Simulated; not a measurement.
# SbTe2O: one candidate of a structure search, part 3 of 3

Aim: relax a trial structure of SbTe2O and see where it ends.

DFT PBE, scalar-relativistic, plane waves, PAW. Earlier steps stand in the parts before.

### 4 Final relaxation

The end of the coarse run is made exact in the group found at a tolerance of 0.06 Å and reduced to its primitive cell.

The input, input.yaml:

```yaml
crystal:
  lattice:
    - [4.8525405971, 0.0, 0.0]
    - [0.0, 4.8525405971, 0.0]
    - [0.0, 0.0, 4.3152012221]
  atoms:
    - { symbol: Sb, position: [0.0, 0.0, 0.4951044594] }
    - { symbol: Te, position: [0.5, 0.0, 0.0720253502] }
    - { symbol: Te, position: [0.0, 0.5, 0.0720253502] }
    - { symbol: O, position: [0.5, 0.5, 0.0839879701] }
basis:
  ecutwfc: 420
kpoints:
  mp_grid: { grid: [10, 10, 12] }
hamiltonian:
  xc: pbe
scf:
  occupations: { method: gaussian, width: 0.1 }
output:
  forces: true
  stress: true
  eigenvalues: true
  write_density: true
  write_potential: true
  elf: true
  volumetric_format: npy
relax:
  adjacent_minimum: "off"
  f_tol: 0.01
  max_steps: 80
  cell: { stress_tol: 0.05 }
```

Started as:

```sh
$ dft run input.yaml --threads 1 --pin off --max-ram 2560MiB --backend cpu --events-out ev --progress --plain --runs-dir out
```

Output:

```text
Warning: RAYON_NUM_THREADS=1 ignored (pool sized by the plan → 1); use --threads N
Engine: dft, x86_64-unknown-linux-gnu
Pseudopotentials: kind: paw
Pseudopotential: Sb, paw, valence charge 15, recommended cutoff 420 eV (normal), Sb.paw
Pseudopotential: Te, paw, valence charge 16, recommended cutoff 420 eV (normal), Te.paw
Pseudopotential: O, paw, valence charge 6, recommended cutoff 420 eV (normal), O.paw
Functional definition: PBE
  parameter kappa = 0.804
  parameter beta = 0.06672455060314922
  exchange = pbe_x(kappa = kappa, mu = beta*pi^2/3)
  correlation = pbe_c(beta = beta)
Crystal: 4 atoms, lattice volume = 101.611 Å³
Basis set: ecut = 420 eV, 1995 PW (Γ), exchange–correlation on 72×72×60 points (8 copies of the dense FFT grid, shifted against one another)
Bands: 32, of which v1, the nominal top of the filled ones, is band 27 counted from 1 (26 counted from 0)
Symmetry: 8 space group operations
Space group: P4mm (ITA 99), of the structure as read, at distance tolerance 4.7e-5 Å
k-points: 147 of 1200 (time reversal used)
Non-local potential: Sb, projectors of the file, l = 0: 2, l = 1: 2, l = 2: 2, l = 3: 2
Non-local potential: Te, projectors of the file, l = 0: 2, l = 1: 2, l = 2: 2, l = 3: 2
Non-local potential: O, projectors of the file, l = 0: 2, l = 1: 2, l = 2: 1
PAW form: soft (Blöchl's): semilocal exchange-correlation on the pseudo side does not see the compensation charge
PAW one-centre angular grid: Sb, 590 points (default); XC on 64 Gauss nodes
PAW one-centre angular grid: Te, 590 points (default); XC on 64 Gauss nodes
PAW one-centre angular grid: O, 110 points (default); XC on 64 Gauss nodes
Initial density: superposition of atomic densities (neutral atoms: chi_scale 0, normalization atom), corrected by the library's trained network
Initial wavefunctions: pseudopotential atomic-orbital guess
Functional: x = pbe(κ = 0.804, μ = 0.2195149727645171), c = pbe(β = 0.06672455060314922)
SCF iter   1: F=—  HF=-21009.408627 eV  |F-HF|=—  |Δ(HF+E_count)|=         —  Δρ=4.79e-3  dr2=5.12e-2  ethr=1.77e-3  ⟨swp⟩=7.0  Hψ=20716  notcnv=0
preconditioner: auto → LDOS  [metal: Δε(μ)=0.011 eV  Ē_g=8.995 eV  σ=0.100 eV  W_gap=0.06  n_scr=26 (ndim 8)  ℏωp=17.7 eV  f_vac=0.071  D(μ)=1.58/eV (n_scr^D=6)  β→1.0]
SCF iter   2: F=—  HF=-21009.399288 eV  |F-HF|=—  |Δ(HF+E_count)|=   9.34e-3  Δρ=1.83e-3  dr2=5.36e-3  ethr=9.67e-5  ⟨swp⟩=2.3  Hψ=7195  notcnv=0  defer=113
SCF iter   3: F=—  HF=-21009.398202 eV  |F-HF|=—  |Δ(HF+E_count)|=   1.09e-3  Δρ=4.24e-4  dr2=1.88e-4  ethr=1.01e-5  ⟨swp⟩=2.0  Hψ=7621  notcnv=0  defer=113
SCF iter   4: F=—  HF=-21009.398163 eV  |F-HF|=—  |Δ(HF+E_count)|=   3.92e-5  Δρ=1.13e-4  dr2=1.30e-5  ethr=3.54e-7  ⟨swp⟩=2.0  Hψ=8504  notcnv=0  defer=113
SCF iter   5: F=—  HF=-21009.398172 eV  |F-HF|=—  |Δ(HF+E_count)|=   9.14e-6  Δρ=2.72e-5  dr2=6.49e-7  ethr=2.46e-8  ⟨swp⟩=2.0  Hψ=8522  notcnv=0  defer=113
SCF iter   6: F=-21009.398173 eV  HF=-21009.398173 eV  |F-HF|=2.64e-8  |Δ(HF+E_count)|=   4.50e-7  Δρ=6.07e-6  dr2=3.48e-8  ethr=1.89e-10  ⟨swp⟩=14.1  Hψ=35873  notcnv=0
SCF 1 converged in 6 iterations: F = -21009.398173 eV  dr2 = 3.48e-8
relax step   1: F+E_penalty+E_count = -21009.39817276 eV  Δ(F+E_penalty+E_count) = +0.000e0 eV  max|allowed force component| = 1.036e-1 eV/Å  Δτ_max = 0.0000 Å  P = +0.124 GPa  Ω = 101.611 Å³  (6 SCF iters, dr2 threshold 1.00e-7 eV, accepted)
Crystal: 4 atoms, lattice volume = 101.964 Å³
Basis set: ecut = 420 eV, 2003 PW (Γ), exchange–correlation on 72×72×60 points (8 copies of the dense FFT grid, shifted against one another)
Initial density: handed on by an earlier stage of this run
Initial wavefunctions: those handed on with the density
iter 1 solved again at ethr=5.18e-6 eV; its pass at ethr=3.10e-3 eV (dr2=2.74e-3 eV) is discarded
SCF iter   1: F=—  HF=-21009.401928 eV  |F-HF|=—  |Δ(HF+E_count)|=         —  Δρ=2.90e-3  dr2=2.72e-3  ethr=5.18e-6  ⟨swp⟩=2.1  Hψ=24590  notcnv=0
preconditioner: auto → LDOS  [metal: Δε(μ)=0.022 eV  Ē_g=8.943 eV  σ=0.100 eV  W_gap=0.12  n_scr=26 (ndim 8)  ℏωp=17.6 eV  f_vac=0.073  D(μ)=1.88/eV (n_scr^D=6)  β→1.0]
SCF iter   2: F=—  HF=-21009.401513 eV  |F-HF|=—  |Δ(HF+E_count)|=   4.15e-4  Δρ=8.61e-4  dr2=3.58e-4  ethr=5.13e-6  ⟨swp⟩=2.0  Hψ=6385  notcnv=0
SCF iter   3: F=—  HF=-21009.401347 eV  |F-HF|=—  |Δ(HF+E_count)|=   1.66e-4  Δρ=1.24e-4  dr2=1.23e-5  ethr=6.75e-7  ⟨swp⟩=2.0  Hψ=6393  notcnv=0
SCF iter   4: F=—  HF=-21009.401347 eV  |F-HF|=—  |Δ(HF+E_count)|=   8.22e-8  Δρ=3.62e-5  dr2=1.05e-6  ethr=2.32e-8  ⟨swp⟩=2.0  Hψ=7007  notcnv=0
SCF iter   5: F=-21009.401347 eV  HF=-21009.401347 eV  |F-HF|=1.20e-7  |Δ(HF+E_count)|=   1.42e-7  Δρ=1.21e-5  dr2=1.93e-7  ethr=7.55e-10  ⟨swp⟩=11.9  Hψ=34978  notcnv=0
SCF 2 converged in 5 iterations: F = -21009.401347 eV  dr2 = 1.93e-7
relax step   2: F+E_penalty+E_count = -21009.40134737 eV  Δ(F+E_penalty+E_count) = -3.175e-3 eV  max|allowed force component| = 4.457e-2 eV/Å  Δτ_max = 0.0229 Å  P = -0.284 GPa  Ω = 101.964 Å³  energy of the carried Pulay correction = -3.262e-4 eV  (5 SCF iters, dr2 threshold 4.00e-7 eV, accepted)
Crystal: 4 atoms, lattice volume = 101.164 Å³
Basis set: ecut = 420 eV, 1979 PW (Γ), exchange–correlation on 72×72×60 points (8 copies of the dense FFT grid, shifted against one another)
iter 1 solved again at ethr=5.02e-6 eV; its pass at ethr=3.10e-3 eV (dr2=2.66e-3 eV) is discarded
SCF iter   1: F=—  HF=-21009.404587 eV  |F-HF|=—  |Δ(HF+E_count)|=         —  Δρ=1.24e-3  dr2=2.36e-3  ethr=5.02e-6  ⟨swp⟩=2.0  Hψ=23444  notcnv=0
preconditioner: auto → LDOS  [metal: Δε(μ)=0.010 eV  Ē_g=8.980 eV  σ=0.100 eV  W_gap=0.05  n_scr=26 (ndim 8)  ℏωp=17.7 eV  f_vac=0.072  D(μ)=2.06/eV (n_scr^D=10)  β→1.0]
SCF iter   2: F=—  HF=-21009.404080 eV  |F-HF|=—  |Δ(HF+E_count)|=   5.07e-4  Δρ=4.04e-4  dr2=9.77e-5  ethr=4.45e-6  ⟨swp⟩=2.0  Hψ=6403  notcnv=0
SCF iter   3: F=—  HF=-21009.404061 eV  |F-HF|=—  |Δ(HF+E_count)|=   1.89e-5  Δρ=1.57e-4  dr2=2.00e-5  ethr=1.84e-7  ⟨swp⟩=2.1  Hψ=7384  notcnv=0
SCF iter   4: F=—  HF=-21009.404055 eV  |F-HF|=—  |Δ(HF+E_count)|=   5.82e-6  Δρ=3.35e-5  dr2=1.01e-6  ethr=3.77e-8  ⟨swp⟩=3.0  Hψ=9383  notcnv=0
SCF iter   5: F=-21009.404055 eV  HF=-21009.404055 eV  |F-HF|=3.61e-8  |Δ(HF+E_count)|=   1.33e-7  Δρ=9.94e-6  dr2=1.01e-7  ethr=5.41e-10  ⟨swp⟩=11.9  Hψ=35646  notcnv=0
SCF 3 converged in 5 iterations: F = -21009.404055 eV  dr2 = 1.01e-7
relax step   3: F+E_penalty+E_count = -21009.40405480 eV  Δ(F+E_penalty+E_count) = -2.707e-3 eV  max|allowed force component| = 7.909e-2 eV/Å  Δτ_max = 0.0192 Å  P = +0.093 GPa  Ω = 101.164 Å³  energy of the carried Pulay correction = +4.144e-4 eV  (5 SCF iters, dr2 threshold 2.87e-7 eV, accepted)
[... 11 lines left out ...]
relax step   4: F+E_penalty+E_count = -21009.41185266 eV  Δ(F+E_penalty+E_count) = -7.798e-3 eV  max|allowed force component| = 1.091e-1 eV/Å  Δτ_max = 0.0728 Å  P = +0.470 GPa  Ω = 99.696 Å³  energy of the carried Pulay correction = +1.790e-3 eV  (6 SCF iters, dr2 threshold 3.91e-7 eV, accepted)
[... 11 lines left out ...]
relax step   5: F+E_penalty+E_count = -21009.40274760 eV  Δ(F+E_penalty+E_count) = +9.105e-3 eV  max|allowed force component| = 1.053e-1 eV/Å  Δτ_max = 0.1943 Å  P = +2.132 GPa  Ω = 96.946 Å³  energy of the carried Pulay correction = +4.421e-3 eV  (6 SCF iters, dr2 threshold 4.00e-7 eV, rejected (line search))
[... 14 lines left out ...]
relax step   6: F+E_penalty+E_count = -21009.42187702 eV  Δ(F+E_penalty+E_count) = -1.002e-2 eV  max|allowed force component| = 3.980e-2 eV/Å  Δτ_max = 0.0971 Å  P = +0.044 GPa  Ω = 99.502 Å³  energy of the carried Pulay correction = +1.973e-3 eV  (9 SCF iters, accepted)
[... 9 lines left out ...]
relax step   7: F+E_penalty+E_count = -21009.42360218 eV  Δ(F+E_penalty+E_count) = -1.725e-3 eV  max|allowed force component| = 6.165e-3 eV/Å  Δτ_max = 0.0500 Å  P = +0.017 GPa  Ω = 99.358 Å³  energy of the carried Pulay correction = +2.109e-3 eV  (5 SCF iters, dr2 threshold 9.90e-8 eV, accepted)
Initial wavefunctions: pseudopotential atomic-orbital guess (no wavefunctions were taken with the density)
iter 1 solved again at ethr=2.89e-7 eV; its pass at ethr=3.10e-3 eV (dr2=1.53e-4 eV) is discarded
SCF iter   1: F=—  HF=-21009.421765 eV  |F-HF|=—  |Δ(HF+E_count)|=         —  Δρ=7.98e-5  dr2=1.10e-6  ethr=2.89e-7  ⟨swp⟩=3.1  Hψ=33375  notcnv=0
preconditioner: auto → LDOS  [metal: Δε(μ)=0.058 eV  Ē_g=9.021 eV  σ=0.100 eV  W_gap=0.30  n_scr=26 (ndim 8)  ℏωp=17.9 eV  f_vac=0.068  D(μ)=1.66/eV (n_scr^D=6)  β→1.0]
SCF iter   2: F=—  HF=-21009.421786 eV  |F-HF|=—  |Δ(HF+E_count)|=   2.06e-5  Δρ=3.75e-5  dr2=1.09e-6  ethr=2.07e-9  ⟨swp⟩=2.0  Hψ=8626  notcnv=0
SCF iter   3: F=—  HF=-21009.421785 eV  |F-HF|=—  |Δ(HF+E_count)|=   2.23e-7  Δρ=4.54e-6  dr2=7.80e-9  ethr=2.06e-9  ⟨swp⟩=2.0  Hψ=6283  notcnv=0
SCF iter   4: F=—  HF=-21009.421785 eV  |F-HF|=—  |Δ(HF+E_count)|=   5.56e-9  Δρ=9.57e-7  dr2=7.61e-10  ethr=1.47e-11  ⟨swp⟩=2.0  Hψ=8629  notcnv=0
SCF iter   5: F=—  HF=-21009.421785 eV  |F-HF|=—  |Δ(HF+E_count)|=  1.71e-10  Δρ=2.88e-7  dr2=7.31e-11  ethr=1.44e-12  ⟨swp⟩=2.0  Hψ=8621  notcnv=0
SCF iter   6: F=-21009.421785 eV  HF=-21009.421785 eV  |F-HF|=7.28e-12  |Δ(HF+E_count)|=  1.09e-11  Δρ=7.46e-8  dr2=4.17e-12  ethr=1.00e-12  ⟨swp⟩=6.9  Hψ=22891  notcnv=0
SCF 8 converged in 6 iterations: F = -21009.421785 eV  dr2 = 4.17e-12
relax step   8: F+E_penalty+E_count = -21009.42178535 eV  Δ(F+E_penalty+E_count) = +1.817e-3 eV  max|allowed force component| = 6.252e-3 eV/Å  Δτ_max = 0.0000 Å  P = -0.006 GPa  Ω = 99.358 Å³  stress off target by 3.38e-2 GPa  SCF on the basis re-selected at this cell (its energy is not comparable with the rows above)  (6 SCF iters)
basis re-selected at this cell: Δ(F+E_penalty+E_count) = +1.817e-3 eV, ΔP = -0.023 GPa vs the last step (what re-selecting the basis moved, of the pressure what is left beyond the Pulay correction that the steps carried, after the strain that the cell walked since its last selection, with what the two solves' SCF thresholds leave and, on support functions, any second-order correction that the steps lacked; it is no measure of the basis error at this ecutwfc). This SCF's stress stands 3.38e-2 GPa from its target on what of the cell is left free (relax.cell.stress_tol is 5.00e-2 GPa) and its largest allowed force component is 6.25e-3 eV/Å (relax.f_tol is 1.00e-2 eV/Å): within both
SCF converged after 6 iterations
Free energy (F): -21009.421785 eV
Harris-Foulkes:  -21009.421785 eV  (|F-HF|=7.28e-12)
Internal energy: -21009.413493 eV  (E = F + TS)
E sigma→0 (E₀):  -21009.417639 eV
Entropy (-TS):   -0.008293 eV (-2.073 meV/atom)
Fermi energy:    9.802035 eV
--- Per-component energies (eV) ---
  E_band       = -674.195115
  E_kinetic    = 739.071149
  E_local      = -4352.292757  (includes V_loc(G=0)·N_el)
  E_nonlocal   = -212.212707
  E_hartree    = 2416.940326
  E_xc         = -460.300096
  E_vxc        = -397.844378  (∫ρ·V_xc dr)
  E_paw        = -14054.691852  (= ΣΔE_a)
  E_vpaw       = -1284.798938  (= ΣTr[D̂ρ^β])
  E_aug_tail   = 0.001891  (compensation charges beyond the density's cutoff)
  E_ewald      = -5085.929446
  E_smearing   = -0.008293  (= −TS)
  E_closure    = -0.000000  (closes the sum)
  Σ components = -21009.421785   (vs F -21009.421785, Δ=0.00e0)
--- Forces (eV/Å), atoms counted from 1 ---
  atom   1  Sb     0.00000000     0.00000000     0.00625156
  atom   2  Te     0.00000000    -0.00000000    -0.00175549
  atom   3  Te    -0.00000000     0.00000000    -0.00175549
  atom   4  O     -0.00000000    -0.00000000    -0.00274119
  max |Σ_I F_I| component: 6.02e-7 eV/Å
--- Stress (GPa, compression-positive) ---
       -0.026206       0.000000      -0.000000
        0.000000      -0.026206       0.000000
        0.000000       0.000000       0.033778
  P = ⅓ Tr σ = -0.0062 GPa (-0.062 kbar)
--- Band table (eV; the first three rows and the last of 147) ---
  k-point 0: bands = ["-27.8722", "-27.8685", "-27.8505", "-27.8227", "-27.7969", "-27.7969", "-27.6807", "-27.6733", "-27.6733", "-27.6641", "-19.6499", "-19.6368", "-19.6368", "-19.6174", "-19.6157", "-8.5470", "-2.7798", "-0.3955", "2.5955", "3.1099", "3.1099", "5.2811", "6.7631", "6.7631", "8.0649", "9.4395", "11.9976", "12.5043", "12.5043", "13.3475", "13.4885", "13.4885"]
  k-point 1: bands = ["-27.8722", "-27.8685", "-27.8505", "-27.8227", "-27.7969", "-27.7969", "-27.6806", "-27.6733", "-27.6733", "-27.6640", "-19.6496", "-19.6370", "-19.6370", "-19.6174", "-19.6157", "-8.5444", "-2.7384", "-0.3817", "2.3697", "3.1271", "3.1271", "5.4279", "6.8010", "6.8010", "8.0866", "9.2797", "12.1500", "12.1500", "12.1907", "13.0864", "13.4894", "13.4894"]
  k-point 2: bands = ["-27.8721", "-27.8685", "-27.8504", "-27.8227", "-27.7969", "-27.7969", "-27.6804", "-27.6733", "-27.6733", "-27.6638", "-19.6488", "-19.6374", "-19.6374", "-19.6174", "-19.6156", "-8.5374", "-2.6159", "-0.3434", "1.8361", "3.1750", "3.1750", "5.7332", "6.9168", "6.9168", "8.1639", "8.8895", "11.3808", "11.3808", "12.3825", "12.8508", "13.5240", "13.5240"]
  k-point 146: bands = ["-27.8617", "-27.8617", "-27.8447", "-27.8447", "-27.8014", "-27.7929", "-27.6782", "-27.6701", "-27.6701", "-27.6692", "-19.6451", "-19.6396", "-19.6396", "-19.6177", "-19.6133", "-8.3118", "-1.8585", "-1.8585", "0.7346", "3.0642", "5.0255", "5.0255", "6.7440", "7.3001", "7.3001", "8.1212", "11.1460", "11.3387", "13.7243", "13.7243", "13.7487", "14.0344"]
--- Relaxed structure (7 steps of the walk, 6 accepted, 1 SCFs on fresh bases) ---
  F+E_penalty+E_count = -21009.42178535 eV   max|allowed force component| = 6.252e-3 eV/Å   (the final SCF, on the basis selected at the relaxed cell)
  cell:  # Å, volume = 99.3578 Å³
    - [4.799973256758833, -1.0013821947549865e-34, 1.2817692092863828e-32]
    - [-1.0013821947549865e-34, 4.799973256758833, 0.0]
    - [1.1398342677788763e-32, 0.0, 4.31245075057132]
  atoms:
    - { symbol: Sb, position: [-1.2005954335040731e-33, 0.0, 0.5534981370907003] }
    - { symbol: Te, position: [0.5, -2.7799025425274814e-69, 0.056113276939900536] }
    - { symbol: Te, position: [2.2821235512887343e-34, 0.5, 0.056113276939900536] }
    - { symbol: O, position: [0.5, 0.5, 0.05741843892949864] }
```

Run time: 2.7 min. Hardware: 1 thread of AMD EPYC 9R45 (Zen 5), shared host; peak memory 0.67 GiB.

Relaxation path:

```csv
step,energy from step 1 (eV/cell),largest force component (eV/Å),pressure (GPa),volume (Å³)
1,0.0000,0.1036,0.12,101.61
2,-0.0032,0.0446,-0.28,101.96
3,-0.0059,0.0791,0.09,101.16
4,-0.0137,0.1091,0.47,99.70
5,-0.0046,0.1053,2.13,96.95
6,-0.0237,0.0398,0.04,99.50
7,-0.0254,0.0062,0.02,99.36
8,-0.0236,0.0063,-0.01,99.36
```

Step 1 is the start. Step 8 repeats the geometry before it on a plane-wave basis chosen anew for that cell, so its energy need not be comparable with the rows above. Step 5 was tried and not accepted.

|  | before | after | change |
| --- | --- | --- | --- |
| a (Å) | 4.853 | 4.800 | -1.1 % |
| b (Å) | 4.853 | 4.800 | -1.1 % |
| c (Å) | 4.315 | 4.312 | -0.1 % |
| volume (Å³/atom) | 25.40 | 24.84 | -2.2 % |
| shortest distance (Å) | 2.427 | 2.400 | -1.1 % |
| space group (0.01 Å) | P4mm | P4mm | same |

Forces and stress were held to the start's 8 operations: a distortion of lower symmetry was not tested.

Density in a lattice plane of the grid's cell (edges 4.80 and 4.80 Å, at 0.056 of the third edge), which holds Te and O.

Ten even steps from '0' (0.06 e/Å³) to '9' (17.09 e/Å³):
```
000000000146764100000000
000000000013431000000000
000000000001110000000000
000000000000000000000000
000000000000000000000000
000000000000000000000000
110000000000000000000001
432000000001110000000023
764100000012321000000146
985200000123432100000258
764100000012321000000146
432000000001110000000023
110000000000000000000001
000000000000000000000000
000000000000000000000000
000000000000000000000000
000000000001110000000000
000000000013431000000000
000000000146764100000000
000000000258985200000000
```
Columns run along the first of these edges and rows up along the second, over one cell in 24 and 20 even steps from the bottom left corner. Atoms in the plane (fractional): Te at (0.50, 1.00), Te at (0.00, 0.50), O at (0.50, 0.50).

ELF in the same plane.

Ten even steps from ' ' (0.01) to '@' (0.79):
```
    ....--**##****--..      ..--****##**--....  
........::==******++--......--++******==::......
--::::::::--==++++++++======++++++++==--::::::::
++++==--::::::======================::::::--==++
######**==::..::::--------------::::..::==**####
********++--::....::==++++++==::....::--++******
==++++++++==::::--++##%%%%%%##++--::::==++++++++
....--++++==----++%%@@@@@@@@@@%%++----==++++--..
    ..--++==--==##@@@@%%**%%@@@@##==--==++--..  
      ::====--==%%@@@@**==**@@@@%%==--====::    
    ..--++==--==##@@@@%%**%%@@@@##==--==++--..  
....--++++==----++%%@@@@@@@@@@%%++----==++++--..
==++++++++==::::--++##%%%%%%##++--::::==++++++++
********++--::....::==++++++==::....::--++******
######**==::..::::--------------::::..::==**####
++++==--::::::======================::::::--==++
--::::::::--==++++++++======++++++++==--::::::::
........::==******++--......--++******==::......
    ....--**##****--..      ..--****##**--....  
      ..--**##**++--          --++**##**--..    
```
Columns run along the first of these edges and rows up along the second, over one cell in 24 and 20 even steps from the bottom left corner. Atoms in the plane (fractional): Te at (0.50, 1.00), Te at (0.00, 0.50), O at (0.50, 0.50).

Both are smooth fields of the valence electrons: close to the nuclei they are not physical.

The highest ELF values outside the cores: 0.88 beside O, off the lines to its neighbours, 0.6 Å from O; 0.69 beside Te, off the lines to its neighbours, 1.3 Å from Te; 0.68 on the Te–Sb line, 1.3 Å from Te.

### 5 Changed: chi_scale 0.3

The input, input.yaml:

```yaml
crystal:
  lattice:
    - [4.7999732568, 0.0, 0.0]
    - [0.0, 4.7999732568, 0.0]
    - [0.0, 0.0, 4.3124507506]
  atoms:
    - { symbol: Sb, position: [0.0, 0.0, 0.5534981371] }
    - { symbol: Te, position: [0.5, 0.0, 0.0561132769] }
    - { symbol: Te, position: [0.0, 0.5, 0.0561132769] }
    - { symbol: O, position: [0.5, 0.5, 0.0574184389] }
basis:
  ecutwfc: 420
kpoints:
  mp_grid: { grid: [10, 10, 12] }
hamiltonian:
  xc: pbe
scf:
  occupations: { method: gaussian, width: 0.1 }
  initial_density: { chi_scale: 0.3 }
output:
  forces: true
  eigenvalues: true
  stress: true
```

Started as:

```sh
$ dft run input.yaml --threads 1 --pin off --max-ram 2560MiB --backend cpu --events-out ev --progress --plain --runs-dir out
```

Output (excerpt; [...] marks lines left out):

```text
Warning: RAYON_NUM_THREADS=1 ignored (pool sized by the plan → 1); use --threads N
[...]
[... 5 set-up lines as earlier in the session ...]
[...]
Crystal: 4 atoms, lattice volume = 99.358 Å³
[...]
--- Forces (eV/Å), atoms counted from 1 ---
  atom   1  Sb     0.00000000     0.00000000     0.00638924
  atom   2  Te    -0.00000000     0.00000000    -0.00185201
  atom   3  Te    -0.00000000    -0.00000000    -0.00185201
  atom   4  O     -0.00000000    -0.00000000    -0.00268402
[...]
--- Stress (GPa, compression-positive) ---
       -0.026244      -0.000000      -0.000000
       -0.000000      -0.026244      -0.000000
       -0.000000      -0.000000       0.033747
  P = ⅓ Tr σ = -0.0062 GPa (-0.062 kbar)
--- Band table (eV; the first three rows and the last of 147) ---
[...]
```

Wall time 23 s (1 thread of AMD EPYC 9R45 (Zen 5), shared host); peak memory 0.63 GiB.

```
    run     ending  energy change  pressure (GPa)  gap (eV)  force (eV/Å)  cycles     time
 step 4  converged              0             0.0      0.00          0.01       -  2.7 min
variant  converged   0.0 meV/atom             0.0      0.00          0.01      10     23 s
```

With the changed start the energy agrees within 0.5 meV/atom.

### 6 Results

The summary covers parts 1 to 3. Changes of volume or cell count from the first structure of part 1.

```
                                                              quantity                                                                      value
                                symmetry at the end (tolerance 0.05 Å)                                               space group P4/mmm (No. 123)
                                                     conventional cell  a = 4.800 Å, b = 4.800 Å, c = 4.312 Å, α = 90.00°, β = 90.00°, γ = 90.00°
                                                                volume                                                              24.84 Å³/atom
energy over the elements (uncorrected; H, N, O, F and Cl as molecules)                                                              -0.01 eV/atom
                                                       gap on the mesh                                                               none (metal)
```

In words: The symmetry goes from space group P4mm (No. 99) to space group P4/mmm (No. 123) (read at 0.05 Å; 0.001 Å gives P4mm (No. 99)), and the volume per atom shrinks by 25.4 % from the first guess. The formation energy of this structure is too near zero to say whether it is bound against the elements. No finished test with a distortion of lower symmetry is shown, so the end may be a saddle point. The runs treat Sb, Te without spin-orbit coupling. Spin polarisation is off in the runs that give these values; a magnetic solution could lie lower.
